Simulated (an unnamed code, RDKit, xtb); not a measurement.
# Isomers of C3H6ClFSi, a sample narrowed down

Which of a sample of isomers of C3H6ClFSi is the most stable in the gas at 298.15 K, and what are its properties? The sample is small against all isomers, and the most stable one of this formula need not be in it.

The funnel: GFN2-xTB relaxations, single points with a density functional, relaxations at PBE-D3(BJ)/def2-SVP, harmonic vibrations (at GFN2-xTB), and a last energy at a higher level. All values are calculated.

## 1. Candidates

Isomers were taken from a list of plausible structures; this is a sample, not all of them. That gives 12 candidates.

```tsv
label	SMILES	spin
c047	F[C@]1(Cl)CC[SiH2]1	singlet
c128	F[C@@H]1C[SiH2][C@@H]1Cl	singlet
c156	C=C(Cl)C[SiH2]F	singlet
c188	FC/C=C(\[SiH3])Cl	singlet
c226	FC/C=C\[SiH2]Cl	singlet
c258	C=C(F)[SiH2]CCl	singlet
c261	F[Si]1(Cl)CCC1	singlet
c273	FC[C@@H]1[SiH2][C@H]1Cl	singlet
c432	C/C(=C/Cl)[SiH2]F	singlet
c878	C=C[SiH2][C@H](F)Cl	singlet
c934	C[SiH2]/C(Cl)=C/F	singlet
c955	C/C(F)=C(\[SiH3])Cl	singlet
```

Candidates are built by distance geometry, with a force field where one applies, in up to four conformers (letters a to d).

**Question.** With final energies at CCSD(T)/def2-SVP + MP2/def2-TZVPP - MP2/def2-SVP, which structure will this search put lowest in free energy, and by what margin?

| quantity | value |
| --- | --- |
| lowest structure found | F[Si]1(Cl)CCC1, singlet |
| next finalist | C=C(Cl)C[SiH2]F, singlet, 37.7 kcal/mol higher in G |
| share at equilibrium, among the finalists | 100.0 % |

The search ends on `F[Si]1(Cl)CCC1`. Among the finalists first place is clear (37.7 kcal/mol); structures outside the list aren't covered. GFN2-xTB, HF/STO-3G, r2SCAN-D4/def2-SVP, PBE-D3(BJ)/def2-SVP, HF/def2-SVP and MP2/def2-SVP already put its bonding pattern lowest among the structures in one piece. One minimum inside the window was never screened. Lowest found is not proven lowest: the search is finite, and each finalist counts with one conformer. Only 12 drawn patterns were tried, so whole families of isomers are missing, and the result ranks this sample alone. The lowest isomer need not be the one that is made and kept in a bottle, which depends on barriers.

One program was a development build of the unnamed code.
